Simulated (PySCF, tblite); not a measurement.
# C3H13BrOSi3: geometry, infrared bands and NMR shifts

Wanted: the infrared bands and NMR shifts of C3H13BrOSi3 (`CC[C@@H](Br)[SiH2][SiH2]O[SiH3]`), by calculation.

Computed with tblite 0.8.0 and PySCF 2.14.0, with density-fitted response routines of our own, on a single molecule in the gas phase. Atoms are numbered from 0 throughout.

**1. The molecule as given**

21 atoms, charge 0, multiplicity 1; geometry from: force field or distance geometry start.

Bonds of the start (Å): C0–C1 1.49, C1–C2 1.53, C2–Br3 1.95, C2–Si4 1.87, Si4–Si5 2.21, Si5–O6 1.74, O6–Si7 1.70, C0–H8 1.11, C0–H9 1.09, C0–H10 1.14, C1–H11 1.10, C1–H12 1.14, C2–H13 1.09, Si4–H14 1.48, Si4–H15 1.46, Si5–H16 1.48, Si5–H17 1.48, Si7–H18 1.48, Si7–H19 1.49, Si7–H20 1.46.

**2. Optimising the geometry with GFN2-xTB**

Job settings and geometry (Å):

```
{"job": {"kind": "relax", "xc": "GFN2-xTB", "basis": "xTB"}, "charge": 0, "multiplicity": 1}
C     -3.995100    -0.258900     0.120800
C     -2.675700     0.346700     0.447800
C     -1.477500    -0.545300     0.096700
Br    -1.448700    -0.907200    -1.818700
Si    -0.000100     0.486000     0.586300
Si     1.919900    -0.443500     0.025100
O      3.150000     0.703800     0.476400
Si     4.668600     0.351000    -0.200800
H     -4.594400    -0.304700     1.057800
H     -3.949800    -1.217500    -0.399900
H     -4.508000     0.493700    -0.557600
H     -2.503200     1.312900    -0.043800
H     -2.622300     0.465200     1.582900
H     -1.466900    -1.459900     0.687600
H     -0.139000     1.765500    -0.145600
H     -0.074700     0.791000     2.007200
H      2.191600    -1.704500     0.741600
H      2.044500    -0.675100    -1.432800
H      5.056100     1.354300    -1.215600
H      5.662300     0.456000     0.900300
H      4.753500    -0.992200    -0.761500
```

Run with:

```bash
$ OMP_NUM_THREADS=1 python probes_run.py task.json out
```

One launch serves the whole session: the jobs run in the order shown.

The log of the run:

```text
step      E/eV     max force
  0    -719.88980    2.734
  1    -720.22966    1.896
  2    -720.39720    0.814
  3    -720.47443    0.858
  4    -720.56105    0.619
  5    -720.59271    0.418
  6    -720.63463    0.565
  7    -720.65788    0.469
  8    -720.67852    0.367
  9    -720.69668    0.404
 10    -720.71823    0.494
 11    -720.74343    0.527
 12    -720.77266    0.444
 13    -720.79890    0.335
 14    -720.81605    0.234
 15    -720.82745    0.248
 16    -720.83813    0.253
 17    -720.84938    0.301
 18    -720.86211    0.279
 19    -720.87363    0.286
 20    -720.88264    0.257
 21    -720.89064    0.191
 22    -720.89911    0.237
 23    -720.90751    0.214
 24    -720.91419    0.175
 25    -720.91851    0.134
 26    -720.92184    0.123
 27    -720.92475    0.129
 28    -720.92686    0.096
 29    -720.92831    0.084
 30    -720.92955    0.080
 31    -720.93082    0.100
 32    -720.93208    0.118
 33    -720.93319    0.093
 34    -720.93428    0.090
 35    -720.93566    0.119
 36    -720.93751    0.114
 37    -720.93958    0.106
 38    -720.94139    0.106
 39    -720.94291    0.095
 40    -720.94457    0.114
 41    -720.94683    0.166
 42    -720.94952    0.171
 43    -720.95193    0.127
 44    -720.95366    0.099
 45    -720.95500    0.086
 46    -720.95633    0.111
 47    -720.95793    0.111
 48    -720.95908    0.063
 49    -720.95981    0.066
 50    -720.96036    0.064
 51    -720.96113    0.074
 52    -720.96249    0.096
 53    -720.96478    0.140
 54    -720.96784    0.138
 55    -720.97106    0.177
 56    -720.97428    0.193
 57    -720.97806    0.188
 58    -720.98383    0.214
 59    -720.99262    0.259
 60    -720.99773    0.376
 61    -720.99255    0.537
 62    -721.01166    0.290
 63    -721.01315    0.198
 64    -721.01905    0.128
 65    -721.02380    0.279
 66    -721.02892    0.150
 67    -721.03510    0.134
 68    -721.03771    0.124
 69    -721.03986    0.125
 70    -721.04185    0.118
 71    -721.04406    0.105
 72    -721.04565    0.098
 73    -721.04729    0.116
 74    -721.04920    0.130
 75    -721.05197    0.141
 76    -721.05507    0.122
 77    -721.05676    0.074
 78    -721.05763    0.065
 79    -721.05844    0.063
 80    -721.05936    0.091
 81    -721.06051    0.104
 82    -721.06171    0.084
 83    -721.06280    0.077
 84    -721.06382    0.097
 85    -721.06504    0.102
 86    -721.06650    0.099
 87    -721.06794    0.077
 88    -721.06921    0.080
 89    -721.07049    0.081
 90    -721.07178    0.085
 91    -721.07306    0.075
 92    -721.07409    0.061
 93    -721.07498    0.072
 94    -721.07584    0.078
 95    -721.07671    0.072
 96    -721.07746    0.059
 97    -721.07805    0.049
 98    -721.07845    0.046
 99    -721.07878    0.039
100    -721.07905    0.031
101    -721.07936    0.036
102    -721.07970    0.045
103    -721.08004    0.045
104    -721.08032    0.036
105    -721.08057    0.026
106    -721.08085    0.037
107    -721.08117    0.043
108    -721.08157    0.041
109    -721.08202    0.041
110    -721.08248    0.047
111    -721.08291    0.041
112    -721.08327    0.031
113    -721.08355    0.030
114    -721.08377    0.038
115    -721.08397    0.035
116    -721.08418    0.036
117    -721.08444    0.037
118    -721.08472    0.039
119    -721.08497    0.034
120    -721.08518    0.032
121    -721.08536    0.030
122    -721.08557    0.036
123    -721.08591    0.048
124    -721.08635    0.056
125    -721.08678    0.051
126    -721.08709    0.036
127    -721.08733    0.032
128    -721.08758    0.038
129    -721.08791    0.057
130    -721.08825    0.053
131    -721.08851    0.033
132    -721.08866    0.033
133    -721.08880    0.031
134    -721.08898    0.039
135    -721.08922    0.041
136    -721.08947    0.034
137    -721.08966    0.025
138    -721.08979    0.021
139    -721.08991    0.023
140    -721.09004    0.030
141    -721.09021    0.034
142    -721.09040    0.033
143    -721.09057    0.026
144    -721.09067    0.019
145    -721.09072    0.015
146    -721.09076    0.012
147    -721.09080    0.013
148    -721.09083    0.015
149    -721.09086    0.012
150    -721.09089    0.010
```

Along the way: (not every step is listed)

| step | energy from step 0 (eV) | largest force (eV/Å) |
| --- | --- | --- |
| 0 | 0.0000 | 2.7338 |
| 1 | -0.3399 | 1.8961 |
| 2 | -0.5074 | 0.8144 |
| 3 | -0.5846 | 0.8579 |
| 4 | -0.6712 | 0.6188 |
| 5 | -0.7029 | 0.4184 |
| 6 | -0.7448 | 0.5648 |
| 7 | -0.7681 | 0.4691 |
| 8 | -0.7887 | 0.3665 |
| 21 | -1.0008 | 0.1912 |
| 34 | -1.0445 | 0.0903 |
| 47 | -1.0681 | 0.1109 |
| 60 | -1.1079 | 0.3757 |
| 73 | -1.1575 | 0.1159 |
| 86 | -1.1767 | 0.0986 |
| 99 | -1.1890 | 0.0388 |
| 112 | -1.1935 | 0.0310 |
| 125 | -1.1970 | 0.0510 |
| 138 | -1.2000 | 0.0212 |
| 145 | -1.2009 | 0.0152 |
| 146 | -1.2010 | 0.0118 |
| 147 | -1.2010 | 0.0134 |
| 148 | -1.2010 | 0.0148 |
| 149 | -1.2011 | 0.0116 |
| 150 | -1.2011 | 0.0096 |

Close pairs (by a distance rule), those that changed most:

```
   bond  before (Å)  after (Å)  change (Å)
 Si5–O6       1.742      1.622      -0.120
Si4–Si5       2.206      2.303      +0.097
 O6–Si7       1.700      1.620      -0.080
 C2–Si4       1.867      1.920      +0.053
 C1–H12       1.143      1.094      -0.049
 C0–H10       1.136      1.088      -0.047
  C0–C1       1.488      1.524      +0.036
Si7–H19       1.487      1.460      -0.027
```

The end geometry stands in the next job.

**3. Infrared spectrum with GFN2-xTB**

Job settings and geometry (Å):

```
{"job": {"kind": "ir", "xc": "GFN2-xTB", "basis": "xTB"}, "charge": 0, "multiplicity": 1}
C     -4.026077    -0.261722     0.347180
C     -2.694225     0.447079     0.563163
C     -1.502988    -0.325928     0.037837
Br    -1.616477    -0.486576    -1.928504
Si     0.194928     0.503032     0.380149
Si     1.891073    -0.850930    -0.390451
O      3.218628    -0.022396     0.035808
Si     4.760249     0.473931     0.021295
H     -4.841160     0.333969     0.751074
H     -4.029787    -1.230966     0.842860
H     -4.207833    -0.417525    -0.714383
H     -2.722447     1.431867     0.091416
H     -2.531673     0.600579     1.633955
H     -1.542541    -1.358436     0.388878
H      0.071417     1.825603    -0.257050
H      0.176200     0.773764     1.832506
H      1.991309    -2.158511     0.276610
H      1.958295    -1.087120    -1.835729
H      4.795654     1.656008    -0.835621
H      5.053585     0.773948     1.419224
H      5.594953    -0.602729    -0.505984
```

The log of the run:

```text
mode    cm-1     km/mol
  1      15.9      0.38
  2      19.4      0.16
  3      36.5      0.11
  4      41.5      0.60
  5      57.7      3.08
  6      77.7      1.57
  7     101.1      0.11
  8     121.2      2.85
  9     162.8      0.66
 10     177.8      1.79
 11     222.7      0.59
 12     300.7      2.38
 13     357.5     44.93
 14     368.0      7.71
 15     448.1      4.65
 16     485.6      2.00
 17     509.5      8.01
 18     562.8      3.16
 19     602.7      2.12
 20     603.3     42.76
 21     619.7     84.28
 22     627.5     24.66
 23     674.9    937.44
 24     748.4      3.94
 25     756.6    111.06
 26     767.9    115.00
 27     781.2    175.32
 28     789.9    572.26
 29     811.4     90.80
 30     827.0    262.57
 31     830.9      5.63
 32     955.7     10.21
 33    1054.5      4.89
 34    1079.0     40.65
 35    1096.1    692.39
 36    1121.6      6.35
 37    1147.7     11.48
 38    1233.0     12.62
 39    1270.3      8.05
 40    1345.4      4.70
 41    1418.2      8.31
 42    1481.7      2.04
 43    1499.8      3.12
 44    1501.6      7.20
 45    2141.6    182.33
 46    2160.4    279.23
 47    2186.7    292.23
 48    2217.3    183.72
 49    2268.1    390.71
 50    2277.8    382.29
 51    2291.7    103.66
 52    2947.9     14.14
 53    2955.1     36.12
 54    2980.5     20.43
 55    3025.3     33.21
 56    3034.0     39.44
 57    3039.8     22.44
```

Which atoms move in the most intense modes:

| cm⁻¹ | km/mol | atoms |
| --- | --- | --- |
| 675 | 937.4 | H14 29 %, H15 28 %, H16 14 %, H17 12 % |
| 790 | 572.3 | H14 23 %, H15 21 %, H16 19 %, H17 19 % |
| 827 | 262.6 | H18 18 %, H19 18 %, H20 16 %, H16 11 % |
| 1096 | 692.4 | O6 78 % |
| 2160 | 279.2 | H16 77 %, H15 12 % |
| 2187 | 292.2 | H14 86 % |
| 2268 | 390.7 | H20 65 %, H18 29 % |
| 2278 | 382.3 | H18 46 %, H19 35 %, H20 14 % |

**4. Nuclear shieldings: PBE0/pcSseg-1**

Same as in step 3 but for these lines:

```diff
@@ -1,2 +1,2 @@
-{"job": {"kind": "ir", "xc": "GFN2-xTB", "basis": "xTB"}, "charge": 0, "multiplicity": 1}
+{"job": {"kind": "nmr", "xc": "PBE0", "basis": "pcSseg-1"}, "charge": 0, "multiplicity": 1}
 C     -4.026077    -0.261722     0.347180
```

With the program's defaults for keys left out, this is: GIAO PBE0/pcSseg-1 NMR shielding, non-relativistic, gas phase.

The log of the run:

```text
coarse grid: 79424 points
cycle   1  E = -3638.7092234932  dE = -6.683e-01  |g| = 1.052e+00  |ddm| = 4.135e+00
cycle   2  E = -3638.4998430003  dE =  2.094e-01  |g| = 1.363e+00  |ddm| = 1.827e+00
cycle   3  E = -3638.8257440938  dE = -3.259e-01  |g| = 2.775e-01  |ddm| = 1.473e+00
cycle   4  E = -3638.8383554952  dE = -1.261e-02  |g| = 5.629e-02  |ddm| = 2.304e-01
cycle   5  E = -3638.8388178564  dE = -4.624e-04  |g| = 2.051e-02  |ddm| = 6.103e-02
cycle   6  E = -3638.8389219031  dE = -1.040e-04  |g| = 5.314e-03  |ddm| = 2.453e-02
cycle   7  E = -3638.8389285510  dE = -6.648e-06  |g| = 2.120e-03  |ddm| = 6.888e-03
final grid: 163520 points
cycle   8  E = -3638.8389443063  dE =  1.331e-06  |g| = 3.121e-03  |ddm| = 4.691e-03
cycle   9  E = -3638.8389406622  dE =  3.644e-06  |g| = 4.875e-03  |ddm| = 7.190e-03
cycle  10  E = -3638.8389467499  dE = -6.088e-06  |g| = 3.143e-04  |ddm| = 4.553e-03
cycle  11  E = -3638.8389467754  dE = -2.547e-08  |g| = 2.141e-05  |ddm| = 3.015e-04
cycle  12  E = -3638.8389467755  dE = -8.458e-11  |g| = 8.549e-06  |ddm| = 2.745e-05
converged SCF energy = -3638.8389467755

GIAO shielding tensors (ppm)
atom      isotropic    diamagn.    paramagn.     s11        s22        s33       span
  0 C      170.451     244.120     -73.669    153.836    169.541    187.976     34.141
  1 C      150.876     247.828     -96.951    138.576    143.515    170.537     31.961
  2 C      136.497     255.603    -119.106     96.350    143.192    169.950     73.600
  3 Br    2267.601    3125.939    -858.338   1744.526   2125.044   2933.233   1188.707
  4 Si     409.184     882.869    -473.685    371.058    383.710    472.785    101.727
  5 Si     378.524     879.760    -501.236    321.863    351.332    462.376    140.513
  6 O      352.094     398.258     -46.163    260.723    390.740    404.820    144.097
  7 Si     389.971     880.069    -490.097    353.101    355.609    461.204    108.102
  8 H       30.511      25.729       4.782     25.500     27.307     38.725     13.224
  9 H       30.976      28.324       2.652     26.688     28.564     37.676     10.989
 10 H       29.759      29.263       0.496     23.702     32.009     33.565      9.863
 11 H       30.039      31.867      -1.828     25.464     30.061     34.594      9.130
 12 H       29.805      31.676      -1.870     23.358     29.792     36.266     12.908
 13 H       28.690      35.168      -6.478     24.904     26.632     34.533      9.629
 14 H       27.528      31.751      -4.224     24.242     27.121     31.221      6.979
 15 H       27.404      32.041      -4.637     22.991     26.206     33.014     10.023
 16 H       26.064      30.123      -4.059     22.001     26.439     29.750      7.749
 17 H       25.918      30.146      -4.228     21.465     27.168     29.119      7.654
 18 H       26.654      28.806      -2.152     22.874     25.415     31.673      8.799
 19 H       26.701      28.468      -1.768     22.941     25.188     31.972      9.031
 20 H       26.670      27.336      -0.666     23.208     25.008     31.794      8.586
```

It took 3.3 min on 1 thread of Intel Xeon at 2.50GHz, shared host; peak memory 1.2 GiB.

Shifts follow as δ = σ(reference) − σ, with reference shieldings (ppm) from runs at the same level and on the same kind of geometry: ¹H TMS 31.72, ¹³C TMS 186.9, ²⁹Si TMS 349.2, ¹⁷O H2O 336.1, ⁷⁹Br HBr 2622. The references are single molecules in the gas phase, so shifts against H2O, NH3, PH3, H3PO4 or CFCl3 are not on the usual liquid scales and can be off by tens of ppm. Atoms listed in one row are averaged.

```
        atoms                                environment  σ (ppm)  δ (ppm)  δ scaled to CDCl3
           C2                 sp3 CH bonded to Br and Si    136.5     50.4               32.5
           C1                                    sp3 CH2    150.9     36.0               33.3
           C0                              methyl carbon    170.5     16.5               14.2
          H17      hydrogen on a silicon bonded to O, Si    25.92     5.80                  –
          H16      hydrogen on a silicon bonded to O, Si    26.06     5.65                  –
H18, H19, H20          hydrogen on a silicon bonded to O    26.67     5.04                  –
          H15      hydrogen on a silicon bonded to C, Si    27.40     4.31                  –
          H14      hydrogen on a silicon bonded to C, Si    27.53     4.19                  –
          H13  hydrogen on an sp3 CH bonded to Br and Si    28.69     3.03               2.96
          H12                     hydrogen on an sp3 CH2    29.81     1.91               1.91
          H11                     hydrogen on an sp3 CH2    30.04     1.68               1.69
  H8, H9, H10                hydrogen on a methyl carbon    30.42     1.30               1.33
          Br3                        bromine bonded to C     2268      354                  –
          Si5               silicon bonded to O, Si, 2 H    378.5    -29.4                  –
          Si7                   silicon bonded to O, 3 H    390.0    -40.8                  –
          Si4               silicon bonded to C, Si, 2 H    409.2    -60.0                  –
           O6                      oxygen bonded to 2 Si    352.1    -16.0                  –
```

The scaled column applies a straight-line fit of computed shieldings to shifts measured in CDCl3, with any fitted terms for Cl, Br or S neighbours (root-mean-square error 0.16 ppm for H, 1.9 ppm for C).

Charges from the same density, by scheme (e):

| atoms | Mulliken | IAO | Hirshfeld | ESP fit |
| --- | --- | --- | --- | --- |
| C0 | -0.25 | -0.42 | -0.12 | -0.40 |
| C1 | -0.22 | -0.25 | -0.07 | 0.16 |
| C2 | -0.52 | -0.38 | -0.09 | -0.36 |
| Br3 | -0.16 | -0.09 | -0.03 | -0.10 |
| Si4 | 0.34 | 0.43 | 0.23 | 0.16 |
| Si5 | 0.67 | 0.75 | 0.32 | 0.31 |
| O6 | -0.73 | -0.90 | -0.31 | -0.32 |
| Si7 | 0.74 | 0.89 | 0.40 | 0.59 |

Mayer bond orders: C0–C1 1.06, C1–C2 0.99, C2–Br3 0.98, C2–Si4 0.79, Si4–Si5 0.92, Si5–O6 0.90, O6–Si7 0.92.

**5. Outcome**

| quantity | value |
| --- | --- |
| strongest single infrared mode (GFN2-xTB) | 675 cm⁻¹, 937 km/mol |
| zero-point energy (GFN2-xTB) | 90.4 kcal/mol |
| ¹³C shifts against TMS (PBE0/pcSseg-1) | 50.4, 36.0, 16.5 ppm |
| ¹H shifts against TMS (PBE0/pcSseg-1, means over atoms taken as alike) | 5.80, 5.65, 5.04, 4.31, 4.19, 3.03, 1.91, 1.68, 1.30 ppm |
| ⁷⁹Br shifts against HBr (PBE0/pcSseg-1) | 354 ppm |
| ²⁹Si shifts against TMS (PBE0/pcSseg-1) | -29.4, -40.8, -60.0 ppm |
| ¹⁷O shifts against H2O (PBE0/pcSseg-1) | -16.0 ppm |

What this shows: The optimisation took 150 steps and gained 1.201 eV; among the close pairs (by a distance rule), Si5–O6 changed most, from 1.742 to 1.622 Å. All 57 modes are real, so the xTB geometry is a minimum. The strongest single mode, at 675 cm⁻¹, is carried by H14, H15, H16, H17. GFN2-xTB is a fitted tight-binding method: band positions and strengths are rough. Its intensities can rank the bands wrongly. C2 stands next to heavy halogen, whose spin-orbit shielding this run leaves out, so the computed shift lies too far downfield, most of all for carbon beside Br or I. At PBE0/pcSseg-1: The largest span, 1189 ppm, is at Br3, where the paramagnetic term is -858 ppm. Spin-orbit coupling is left out, which matters for shieldings and couplings at and beside the heavy atoms.
